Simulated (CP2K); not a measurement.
# C2H5BN2 (SMILES B1C=NCN1) at PM3

Aim: the vertical electron affinity of C2H5BN2 at PM3, from 2 runs. 

The results are computed with CP2K 2026.2.

## (1) The molecule

C2H5BN2 has 10 atoms, charge 0, and is taken as a singlet. SMILES: `B1C=NCN1`. The shape is that of a GFN2-xTB optimisation.

Bond lengths: B1–C2 1.568 Å, C2–N3 1.279 Å, N3–C4 1.425 Å, B1–N5 1.383 Å, C4–N5 1.450 Å, B1–H6 1.163 Å, C2–H7 1.082 Å, C4–H8 1.098 Å, C4–H9 1.098 Å, N5–H10 1.006 Å. Some angles: B1–C2–N3 111.5°, C2–B1–N5 101.1°, C2–N3–C4 109.6°, N3–C4–N5 106.8°, B1–N5–C4 110.9°, B1–C2–H7 131.7°, N3–C2–H7 116.8°, C2–B1–H6 132.8°, N5–B1–H6 126.0°, N3–C4–H8 109.2°.

## (2) The energy at PM3

Contents of molecule.xyz:

```xyz
10

B      0.091120     1.151660    -0.454560
C      1.175370     0.517350     0.483540
N      0.862380    -0.675580     0.821620
C     -0.381910    -1.031230     0.224870
N     -0.820260     0.115140    -0.547960
H      0.000790     2.190720    -0.969110
H      2.105750     0.906450     0.874680
H     -0.240280    -1.919490    -0.404320
H     -1.099700    -1.291940     1.013130
H     -1.693250     0.036900    -1.041890
```

Contents of job.inp:

```
&GLOBAL
  PROJECT_NAME job
  RUN_TYPE ENERGY
  PRINT_LEVEL MEDIUM
&END GLOBAL
&FORCE_EVAL
  METHOD Quickstep
  &DFT
    ! Quickstep
    &QS
      METHOD PM3
      EPS_DEFAULT 1.0E-10
      &SE
        &COULOMB
          CUTOFF [angstrom] 50
          RC_RANGE [angstrom] 0
        &END COULOMB
        &EXCHANGE
          CUTOFF [angstrom] 50
          RC_RANGE [angstrom] 0
        &END EXCHANGE
      &END SE
    &END QS
    ! cluster boundary conditions
    &POISSON
      PERIODIC NONE
      POISSON_SOLVER ANALYTIC
    &END POISSON
    ! self-consistent field
    &SCF
      SCF_GUESS ATOMIC
      EPS_SCF 1.0E-07
      MAX_SCF 150
      ADDED_MOS 4
      &DIAGONALIZATION
        ALGORITHM STANDARD
      &END DIAGONALIZATION
      &MIXING
        METHOD DIRECT_P_MIXING
        ALPHA 0.4
      &END MIXING
    &END SCF
    ! extra output
    &PRINT
      &MOMENTS
        PERIODIC F
        REFERENCE COM
        MAX_MOMENT 1
      &END MOMENTS
      &MO ON
        ENERGIES T
        OCCUPATION_NUMBERS T
        NDIGITS 6
        &EACH
          QS_SCF 0
        &END EACH
        ADD_LAST NUMERIC
      &END MO
      &HIRSHFELD OFF
      &END HIRSHFELD
    &END PRINT
  &END DFT
  &SUBSYS
    ! vacuum box
    &CELL
      ABC 15.8 16.1 14.1
      PERIODIC NONE
    &END CELL
    &TOPOLOGY
      COORD_FILE_NAME molecule.xyz
      COORD_FILE_FORMAT XYZ
      &CENTER_COORDINATES
      &END CENTER_COORDINATES
    &END TOPOLOGY
  &END SUBSYS
&END FORCE_EVAL
```

Run with:

```sh
$ OMP_NUM_THREADS=1 cp2k.psmp -i job.inp -o job.out
```

What it wrote:

```text
CP2K| version string:                                       CP2K version 2026.2
 CP2K| Input file name                                                   job.inp

 GLOBAL| Basis set file name                                           BASIS_SET
 GLOBAL| Potential file name                                           POTENTIAL
 GLOBAL| Coordinate file name                                       molecule.xyz
 GLOBAL| Method name                                                        CP2K
 GLOBAL| Project name                                                        job
 GLOBAL| Run type                                                         ENERGY
 GLOBAL| FFT library                                                       FFTW3
 GLOBAL| Diagonalization library                                       ScaLAPACK
 GLOBAL| Global print level                                               MEDIUM
 GLOBAL| Total number of message passing processes                             1
 GLOBAL| Number of threads for this process                                    1
 GLOBAL| CPU model name                                                  UNKNOWN

 CELL| Volume [angstrom^3]:                                          3586.758000
 CELL| Vector a [angstrom]:      15.800     0.000     0.000   |a| =    15.800000
 CELL| Vector b [angstrom]:       0.000    16.100     0.000   |b| =    16.100000
 CELL| Vector c [angstrom]:       0.000     0.000    14.100   |c| =    14.100000
 CELL| Angle (b,c), alpha [degree]:                                    90.000000
 CELL| Angle (a,c), beta  [degree]:                                    90.000000
 CELL| Angle (a,b), gamma [degree]:                                    90.000000
 CELL| Numerically orthorhombic:                                             YES
 CELL| Periodicity                                                          NONE

 GENERATE|  Preliminary Number of Bonds generated:                             0
 GENERATE|  Achieved consistency in connectivity generation.

                                   2008 - 2015

 SEMIEMPIRICAL|                             Coulomb Integral cutoff/taper values
 SEMIEMPIRICAL| Cutoff [a.u.]                                             94.486
 SEMIEMPIRICAL| Taper  [a.u.]                                             94.486
 SEMIEMPIRICAL| Range  [a.u.]                                              0.000

 SEMIEMPIRICAL|                            Exchange Integral cutoff/taper values
 SEMIEMPIRICAL| Cutoff [a.u.]                                             94.486
 SEMIEMPIRICAL| Taper  [a.u.]                                             94.486
 SEMIEMPIRICAL| Range  [a.u.]                                              0.000

 ATOMIC KIND INFORMATION

  1. Atomic kind: B                                     Number of atoms:       1

     Orbital Basis Set                                              Boron_STO-6G

       Number of orbital shell sets:                                           2
       Number of orbital shells:                                               2
       Number of primitive Cartesian functions:                               12
       Number of Cartesian basis functions:                                    4
       Number of spherical basis functions:                                    4
       Norm type:                                                              2

     AE Potential information for                                          Boron
       Gaussian exponent of the core charge distribution:               2.974420
       Electronic configuration (s p d ...):                       2   1   0   0

  2. Atomic kind: C                                     Number of atoms:       2

     Orbital Basis Set                                             Carbon_STO-6G

       Number of orbital shell sets:                                           2
       Number of orbital shells:                                               2
       Number of primitive Cartesian functions:                               12
       Number of Cartesian basis functions:                                    4
       Number of spherical basis functions:                                    4
       Norm type:                                                              2

     AE Potential information for                                         Carbon
       Gaussian exponent of the core charge distribution:               3.373250
       Electronic configuration (s p d ...):                       2   2   0   0

  3. Atomic kind: N                                     Number of atoms:       2

     Orbital Basis Set                                           Nitrogen_STO-6G

       Number of orbital shell sets:                                           2
       Number of orbital shells:                                               2
       Number of primitive Cartesian functions:                               12
       Number of Cartesian basis functions:                                    4
       Number of spherical basis functions:                                    4
       Norm type:                                                              2

     AE Potential information for                                       Nitrogen
       Gaussian exponent of the core charge distribution:               3.555556
       Electronic configuration (s p d ...):                       2   3   0   0

  4. Atomic kind: H                                     Number of atoms:       5

     Orbital Basis Set                                           Hydrogen_STO-6G

       Number of orbital shell sets:                                           1
       Number of orbital shells:                                               1
       Number of primitive Cartesian functions:                                6
       Number of Cartesian basis functions:                                    1
       Number of spherical basis functions:                                    1
       Norm type:                                                              2

     AE Potential information for                                       Hydrogen
       Gaussian exponent of the core charge distribution:              12.500000
       Electronic configuration (s p d ...):                       1   0   0   0

 MOLECULE KIND INFORMATION

 All atoms are their own molecule, skipping detailed information

 TOTAL NUMBERS AND MAXIMUM NUMBERS

  Total number of            - Atomic kinds:                                   4
                             - Atoms:                                         10
                             - Shell sets:                                    15
                             - Shells:                                        15
                             - Primitive Cartesian functions:                 90
                             - Cartesian basis functions:                     25
                             - Spherical basis functions:                     25

  Maximum angular momentum of the orbital basis functions:                     1

 MODULE QUICKSTEP: ATOMIC COORDINATES IN ANGSTROM

   Atom Kind Element         X             Y             Z       Z(eff)     Mass
      1    1 B     5      7.784870      9.066045      6.609820   3.0000  10.8110
      2    2 C     6      8.869120      8.431735      7.547920   4.0000  12.0107
      3    3 N     7      8.556130      7.238805      7.886000   5.0000  14.0067
      4    2 C     6      7.311840      6.883155      7.289250   4.0000  12.0107
      5    3 N     7      6.873490      8.029525      6.516420   5.0000  14.0067
      6    4 H     1      7.694540     10.105105      6.095270   1.0000   1.0079
      7    4 H     1      9.799500      8.820835      7.939060   1.0000   1.0079
      8    4 H     1      7.453470      5.994895      6.660060   1.0000   1.0079
      9    4 H     1      6.594050      6.622445      8.077510   1.0000   1.0079
     10    4 H     1      6.000500      7.951285      6.022490   1.0000   1.0079

 SCF PARAMETERS         Density guess:                                    ATOMIC
                        --------------------------------------------------------
                        max_scf:                                             150
                        max_scf_history:                                       0
                        max_diis:                                              4
                        --------------------------------------------------------
                        eps_scf:                                        1.00E-07
                        eps_scf_history:                                0.00E+00
                        eps_diis:                                       1.00E-01
                        eps_eigval:                                     1.00E-05
                        --------------------------------------------------------
                        level_shift [a.u.]:                             0.000000
                        added MOs                                         4    0
                        --------------------------------------------------------
                        Mixing method:                           DIRECT_P_MIXING
                        --------------------------------------------------------
                        No outer SCF

 PW_GRID| Information for grid number                                          1
 PW_GRID| Cutoff [a.u.]                                                      1.0
 PW_GRID| spherical cutoff:                                                   NO
 PW_GRID|   Bounds   1             -7       7                Points:          15
 PW_GRID|   Bounds   2             -7       7                Points:          15
 PW_GRID|   Bounds   3             -6       5                Points:          12
 PW_GRID| Volume element (a.u.^3)   8.965         Volume (a.u.^3)     24204.6431
 PW_GRID| Grid span                                                    FULLSPACE

 POISSON| Solver                                                        ANALYTIC
 POISSON| Periodicity                                                       NONE

 Extrapolation method: initial_guess

 Number of electrons:                                                         26
 Number of occupied orbitals:                                                 13
 Number of molecular orbitals:                                                17

 Number of orbital functions:                                                 25
 Number of independent orbital functions:                                     25

 SCF WAVEFUNCTION OPTIMIZATION

  Step     Update method      Time    Convergence         Total energy    Change
  ------------------------------------------------------------------------------
     1 P_Mix/Diag. 0.40E+00    0.0     0.69700004       -18.3614881134 -1.84E+01
     2 P_Mix/Diag. 0.40E+00    0.0     0.42164012       -20.7262687630 -2.36E+00
     3 P_Mix/Diag. 0.40E+00    0.0     0.25383519       -22.4748776138 -1.75E+00
     4 P_Mix/Diag. 0.40E+00    0.0     0.15390605       -23.6469694055 -1.17E+00
     5 P_Mix/Diag. 0.40E+00    0.0     0.09793508       -24.3962927564 -7.49E-01
     6 DIIS/Diag.  0.63E-02    0.0     0.09497677       -24.8634049642 -4.67E-01
     7 DIIS/Diag.  0.36E-02    0.0     0.00561909       -25.5941626767 -7.31E-01
     8 DIIS/Diag.  0.49E-02    0.0     0.02016468       -25.5941265928  3.61E-05
     9 DIIS/Diag.  0.41E-02    0.0     0.03926983       -25.5938433234  2.83E-04
    10 DIIS/Diag.  0.42E-02    0.0     0.01834742       -25.5939175682 -7.42E-05
    11 DIIS/Diag.  0.15E-03    0.0     0.00047282       -25.5942419339 -3.24E-04
    12 DIIS/Diag.  0.74E-04    0.0     0.00046656       -25.5942424575 -5.24E-07
    13 DIIS/Diag.  0.11E-04    0.0     0.00005655       -25.5942426428 -1.85E-07
    14 DIIS/Diag.  0.36E-05    0.0     0.00001271       -25.5942426479 -5.05E-09
    15 DIIS/Diag.  0.89E-06    0.0     0.00000388       -25.5942426482 -3.42E-10
    16 DIIS/Diag.  0.24E-06    0.0     0.00000130       -25.5942426483 -2.82E-11
    17 DIIS/Diag.  0.66E-07    0.0     0.00000018       -25.5942426483 -2.72E-12
    18 DIIS/Diag.  0.52E-07    0.0     0.00000012       -25.5942426483 -8.53E-14
    19 DIIS/Diag.  0.51E-07    0.0     0.00000017       -25.5942426483  1.42E-14
    20 DIIS/Diag.  0.29E-07    0.0     0.00000006       -25.5942426483 -9.95E-14

  *** SCF run converged in    20 steps ***

  Core-core repulsion energy [eV]:                           1848.40231321691112
  Core Hamiltonian energy [eV]:                             -1074.68430999077168
  Two-electron integral energy [eV]:                        -2940.34552889130373
  Electronic energy [eV]:                                   -2544.85707443642332

  Total energy [eV]:                                         -696.45476121951242

  Atomic reference energy [eV]:                               696.96638253372407
  Heat of formation [kcal/mol]:                                11.79826872297228

 MO| EIGENVALUES AND OCCUPATION NUMBERS
 MO|
 MO|  Index      Eigenvalue [a.u.]        Eigenvalue [eV]             Occupation
 MO|      1              -1.361327             -37.043594               2.000000
 MO|      2              -1.025753             -27.912150               2.000000
 MO|      3              -0.893931             -24.325108               2.000000
 MO|      4              -0.696574             -18.954735               2.000000
 MO|      5              -0.643773             -17.517943               2.000000
 MO|      6              -0.610957             -16.624977               2.000000
 MO|      7              -0.585165             -15.923162               2.000000
 MO|      8              -0.520850             -14.173043               2.000000
 MO|      9              -0.493589             -13.431248               2.000000
 MO|     10              -0.463032             -12.599749               2.000000
 MO|     11              -0.409239             -11.135959               2.000000
 MO|     12              -0.377232             -10.265003               2.000000
 MO|     13              -0.373990             -10.176796               2.000000
 MO|     14               0.002862               0.077887               0.000000
 MO|     15               0.055441               1.508635               0.000000
 MO|     16               0.057858               1.574391               0.000000
 MO|     17               0.090178               2.453856               0.000000
 MO| Sum:                                                              26.000000
 MO| E(Fermi):           -0.373990 a.u.        -10.176796 eV
 MO| Band gap:            0.376853 a.u.         10.254683 eV

 POPULATION ANALYSIS

  # Atom   Element   Kind        Atomic population                    Net charge
       1      B         1                 2.757878                      0.242122
       2      C         2                 4.225940                     -0.225940
       4      C         2                 4.084453                     -0.084453
       3      N         3                 5.108197                     -0.108197
       5      N         3                 5.034760                     -0.034760
       6      H         4                 1.127168                     -0.127168
       7      H         4                 0.896950                      0.103050
       8      H         4                 0.925932                      0.074068
       9      H         4                 0.925984                      0.074016
      10      H         4                 0.912739                      0.087261
 # Total charge                          26.000000                     -0.000000

 SE_DIPOLE| Dipole type                                             non-periodic
 SE_DIPOLE| Moment [a.u.]           0.84846642       0.17907866       0.43504387
 SE_DIPOLE| Moment [Debye]          2.15658632       0.45517251       1.10577111
 SE_DIPOLE| Derivative [a.u.]       0.00000000       0.00000000       0.00000000

 ENERGY| Total FORCE_EVAL ( QS ) energy [hartree]            -25.594242648255062

 MEMORY| Estimated peak process memory [MiB]                                 138

 -------------------------------------------------------------------------------
 ----                             MULTIGRID INFO                            ----
 -------------------------------------------------------------------------------
 total grid count     :          1806              cutoff [a.u.]            1.00

 -------------------------------------------------------------------------------
 -                                                                             -
 -                                T I M I N G                                  -
 -                                                                             -
 -------------------------------------------------------------------------------
 SUBROUTINE                       CALLS  ASD         SELF TIME        TOTAL TIME
                                MAXIMUM       AVERAGE  MAXIMUM  AVERAGE  MAXIMUM
 CP2K                                 1  1.0    0.002    0.002    0.036    0.036
 qs_energies                          1  2.0    0.000    0.000    0.028    0.028
 scf_env_do_scf                       1  3.0    0.000    0.000    0.027    0.027
 scf_env_do_scf_inner_loop           20  4.0    0.001    0.001    0.027    0.027
 qs_scf_new_mos                      20  5.0    0.000    0.000    0.019    0.019
 calculate_dm_sparse                 20  6.0    0.000    0.000    0.011    0.011
 cp_dbcsr_plus_fm_fm_t               20  7.0    0.000    0.000    0.011    0.011
 dbcsr_multiply_generic              20  8.0    0.001    0.001    0.009    0.009
 qs_ks_update_qs_env                 20  5.0    0.000    0.000    0.006    0.006
 rebuild_ks_matrix                   20  6.0    0.000    0.000    0.006    0.006
 build_se_fock_matrix                20  7.0    0.000    0.000    0.006    0.006
 make_m2s                            40  9.0    0.000    0.000    0.004    0.004
 build_fock_matrix_coulomb           20  8.0    0.001    0.001    0.004    0.004
 qs_init_subsys                       1  2.0    0.000    0.000    0.003    0.003
 dbcsr_finalize                     353 10.2    0.001    0.001    0.003    0.003
 -------------------------------------------------------------------------------

 -------------------------------------------------------------------------------
```

Run time: 0.26 s. Hardware: 1 thread of Arm Neoverse V1, shared host.

(Continued in part 2 of 2.)
